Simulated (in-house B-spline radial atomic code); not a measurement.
# Es²³⁺: excited configurations in jj coupling

Wanted: excitation energies of Es²³⁺ as differences of total energies (ΔSCF).

Method: Dirac-Hartree-Fock, average of configuration, Fermi nucleus, basis-set limit. Code: in-house B-spline radial atomic code version 1.

### Step 1. Starting point

```
element       : einsteinium (Z = 99)
charge        : +23
electrons     : 76
configuration : 1s2 2s2 2p6 3s2 3p6 3d10 4s2 4p6 4d10 4f14 5s2 5p6 5d-4 5d+4
Hamiltonian   : Dirac-Coulomb
nucleus       : Fermi, rms radius 5.850 fm
```

In configurations, a minus sign after the shell means j = l − 1/2 and a plus sign j = l + 1/2; the count of electrons follows.

Settings of the run:

```ini
Z = 99
electrons = 76.0
configuration = 1s2 2s2 2p6 3s2 3p6 3d10 4s2 4p6 4d10 4f14 5s2 5p6 5d-4 5d+4
hamiltonian = dirac
method = hf
spin_polarised = False
nucleus = fermi
rms_radius = 5.850476623640732
mass_number = 252
atomic_mass = 252.082979173
speed_of_light = 137.035999084
```

This reference run was done before. Its total energy is -33768.531208 hartree, and its levels are (the highest eight at most):

```csv
orbital,occupation,energy (eV),<r> (bohr)
4d5/2,6,-1538.83,0.3216
4f5/2,6,-1134.74,0.3040
4f7/2,8,-1116.46,0.3090
5s1/2,2,-974.31,0.5668
5p1/2,2,-891.08,0.5802
5p3/2,4,-786.36,0.6426
5d3/2,4,-657.58,0.6780
5d5/2,4,-640.25,0.6966
```

### Step 2. Run with 1s2 2s2 2p6 3s2 3p6 3d10 4s2 4p6 4d10 4f14 5s2 5p6 5d-4 5d+3 9s1

Settings: those of step 1 with these lines changed.

```diff
@@ -2,3 +2,3 @@
 electrons = 76.0
-configuration = 1s2 2s2 2p6 3s2 3p6 3d10 4s2 4p6 4d10 4f14 5s2 5p6 5d-4 5d+4
+configuration = 1s2 2s2 2p6 3s2 3p6 3d10 4s2 4p6 4d10 4f14 5s2 5p6 5d-4 5d+3 9s1
 hamiltonian = dirac
```

Results of the run (chosen fields of its result record, rounded):

```text
{
  "status": "converged",
  "iterations": 9,
  "energy [hartree]": {"total": -33750.8788878, "kinetic": 43156.1448029, "nuclear": -87173.7940756, "coulomb": 10776.3706602, "exact_exchange": -509.600275332},
  "breit [hartree]": {"gaunt": 55.03065, "retardation": -5.740862, "frequency_dependence": -1.437139},
  "qed [hartree]": {"self_energy": 46.98795, "uehling": -13.20862, "wichmann_kroll": 0.7598122},
  "recoil [hartree]": 0.04025199,
  "total_with_corrections [hartree]": -33668.4468484,
  "orbitals [hartree, bohr; first row names the columns]": [
    ["name", "occ", "eps", "<r>"],
    ["1s1/2", 2.0, -5147.0401, 0.012201],
    ["2s1/2", 2.0, -1014.1156, 0.050298],
    ["2p1/2", 2.0, -980.32848, 0.040311],
    ["2p3/2", 4.0, -776.17793, 0.051504],
    ["3s1/2", 2.0, -281.22334, 0.13133],
    ["3p1/2", 2.0, -265.78488, 0.1229],
    ["3p3/2", 4.0, -217.36664, 0.14281],
    ["3d3/2", 4.0, -193.52385, 0.12277],
    ["3d5/2", 6.0, -184.18145, 0.12855],
    ["4s1/2", 2.0, -91.77716, 0.28295],
    ["4p1/2", 2.0, -84.621721, 0.28006],
    ["4p3/2", 4.0, -71.266702, 0.31665],
    ["4d3/2", 4.0, -60.007382, 0.31023],
    ["4d5/2", 6.0, -57.543938, 0.32137],
    ["4f5/2", 6.0, -42.718465, 0.30359],
    ["4f7/2", 8.0, -42.037352, 0.30848],
    ["5s1/2", 2.0, -36.669343, 0.56464],
    ["5p1/2", 2.0, -33.625283, 0.57778],
    ["5p3/2", 4.0, -29.665985, 0.63923],
    ["5d3/2", 4.0, -24.981415, 0.67296],
    ["5d5/2", 3.0, -24.324057, 0.69112],
    ["9s1/2", 1.0, -5.8430026, 3.0964]
  ],
  "sum_r [bohr^k]": {"-1": 880.8124, "1": 25.30819, "2": 21.44354},
  "energy_minus_base [hartree]": 17.6523204,
  "energy_minus_base_with_corrections [hartree]": 17.6491348
}
```

It took 1.2 s on 1 thread, shared host.

energy_minus_base is the energy less that of the reference run.

### Step 3. Configuration 1s2 2s2 2p6 3s2 3p6 3d10 4s2 4p6 4d10 4f14 5s2 5p6 5d-3 5d+5

Settings: those of step 2 with these lines changed.

```diff
@@ -2,3 +2,3 @@
 electrons = 76.0
-configuration = 1s2 2s2 2p6 3s2 3p6 3d10 4s2 4p6 4d10 4f14 5s2 5p6 5d-4 5d+3 9s1
+configuration = 1s2 2s2 2p6 3s2 3p6 3d10 4s2 4p6 4d10 4f14 5s2 5p6 5d-3 5d+5
 hamiltonian = dirac
```

Main fields:

```text
{
  "status": "converged",
  "iterations": 9,
  "energy [hartree]": {"total": -33767.9199564, "kinetic": 43170.1986448, "nuclear": -87278.0899407, "coulomb": 10851.1050311, "exact_exchange": -511.133691589},
  "breit [hartree]": {"gaunt": 55.03138, "retardation": -5.743266, "frequency_dependence": -1.437659},
  "qed [hartree]": {"self_energy": 46.98417, "uehling": -13.20698, "wichmann_kroll": 0.7597221},
  "recoil [hartree]": 0.04025308,
  "total_with_corrections [hartree]": -33685.4923421,
  "orbitals [hartree, bohr; first row names the columns]": [
    ["name", "occ", "eps", "<r>"],
    ["1s1/2", 2.0, -5145.9643, 0.012201],
    ["2s1/2", 2.0, -1013.0277, 0.050299],
    ["2p1/2", 2.0, -979.22167, 0.04031],
    ["2p3/2", 4.0, -775.10632, 0.051505],
    ["3s1/2", 2.0, -280.16998, 0.13134],
    ["3p1/2", 2.0, -264.72273, 0.12291],
    ["3p3/2", 4.0, -216.32349, 0.14283],
    ["3d3/2", 4.0, -192.44426, 0.1228],
    ["3d5/2", 6.0, -183.14552, 0.12855],
    ["4s1/2", 2.0, -90.782918, 0.28304],
    ["4p1/2", 2.0, -83.605701, 0.28021],
    ["4p3/2", 4.0, -70.292817, 0.3168],
    ["4d3/2", 4.0, -58.986817, 0.31092],
    ["4d5/2", 6.0, -56.597376, 0.32153],
    ["4f5/2", 6.0, -41.716822, 0.30392],
    ["4f7/2", 8.0, -41.06346, 0.30897],
    ["5s1/2", 2.0, -35.821393, 0.56672],
    ["5p1/2", 2.0, -32.657242, 0.57966],
    ["5p3/2", 4.0, -28.967546, 0.64251],
    ["5d3/2", 3.0, -24.165745, 0.67743],
    ["5d5/2", 5.0, -23.550601, 0.69629]
  ],
  "sum_r [bohr^k]": {"-1": 881.8659, "1": 22.99233, "2": 11.45956},
  "energy_minus_base [hartree]": 0.611251838,
  "energy_minus_base_with_corrections [hartree]": 0.603641102
}
```

Wall time 1 s (1 thread, shared host).

### Step 4. Configuration 1s2 2s2 2p6 3s2 3p6 3d10 4s2 4p6 4d10 4f14 5s2 5p6 5d-2 5d+6

Settings: those of step 3 with these lines changed.

```diff
@@ -2,3 +2,3 @@
 electrons = 76.0
-configuration = 1s2 2s2 2p6 3s2 3p6 3d10 4s2 4p6 4d10 4f14 5s2 5p6 5d-3 5d+5
+configuration = 1s2 2s2 2p6 3s2 3p6 3d10 4s2 4p6 4d10 4f14 5s2 5p6 5d-2 5d+6
 hamiltonian = dirac
```

Main fields:

```text
{
  "status": "converged",
  "iterations": 9,
  "energy [hartree]": {"total": -33767.330354, "kinetic": 43168.3899089, "nuclear": -87273.6536025, "coulomb": 10849.4685692, "exact_exchange": -511.535229656},
  "breit [hartree]": {"gaunt": 55.02324, "retardation": -5.743291, "frequency_dependence": -1.43815},
  "qed [hartree]": {"self_energy": 46.98571, "uehling": -13.20705, "wichmann_kroll": 0.7597257},
  "recoil [hartree]": 0.04025216,
  "total_with_corrections [hartree]": -33684.9099164,
  "orbitals [hartree, bohr; first row names the columns]": [
    ["name", "occ", "eps", "<r>"],
    ["1s1/2", 2.0, -5146.01, 0.012201],
    ["2s1/2", 2.0, -1013.067, 0.050298],
    ["2p1/2", 2.0, -979.24813, 0.04031],
    ["2p3/2", 4.0, -775.15517, 0.051505],
    ["3s1/2", 2.0, -280.20068, 0.13134],
    ["3p1/2", 2.0, -264.74926, 0.1229],
    ["3p3/2", 4.0, -216.3565, 0.14283],
    ["3d3/2", 4.0, -192.45731, 0.12281],
    ["3d5/2", 6.0, -183.18734, 0.12854],
    ["4s1/2", 2.0, -90.81098, 0.28303],
    ["4p1/2", 2.0, -83.616675, 0.28025],
    ["4p3/2", 4.0, -70.325267, 0.31677],
    ["4d3/2", 4.0, -58.983319, 0.31097],
    ["4d5/2", 6.0, -56.643577, 0.32105],
    ["4f5/2", 6.0, -41.732507, 0.30383],
    ["4f7/2", 8.0, -41.09758, 0.30899],
    ["5s1/2", 2.0, -35.837198, 0.56664],
    ["5p1/2", 2.0, -32.567751, 0.57913],
    ["5p3/2", 4.0, -29.036803, 0.64239],
    ["5d3/2", 2.0, -24.165559, 0.67725],
    ["5d5/2", 6.0, -23.571978, 0.69642]
  ],
  "sum_r [bohr^k]": {"-1": 881.8211, "1": 23.00674, "2": 11.48217},
  "energy_minus_base [hartree]": 1.2008542,
  "energy_minus_base_with_corrections [hartree]": 1.18606682
}
```

Wall time 0.97 s (1 thread, shared host).

### Step 5. Energies above the reference

| net move | configuration | energy above the reference (eV) | with Breit, QED, recoil (eV) | largest <r> (bohr) |
| --- | --- | --- | --- | --- |
| 5d3/2 → 5d5/2 | 1s2 2s2 2p6 3s2 3p6 3d10 4s2 4p6 4d10 4f14 5s2 5p6 5d-3 5d+5 | 16.633 | 16.426 | 0.696 |
| 2×5d3/2 → 2×5d5/2 | 1s2 2s2 2p6 3s2 3p6 3d10 4s2 4p6 4d10 4f14 5s2 5p6 5d-2 5d+6 | 32.677 | 32.275 | 0.696 |
| 5d5/2 → 9s | 1s2 2s2 2p6 3s2 3p6 3d10 4s2 4p6 4d10 4f14 5s2 5p6 5d-4 5d+3 9s1 | 480.34 | 480.26 | 3.10 |

The energies run from 16.633 eV (5d3/2 → 5d5/2) to 480.34 eV (5d5/2 → 9s). These are averages over configurations, without correlation, not spectroscopic levels.
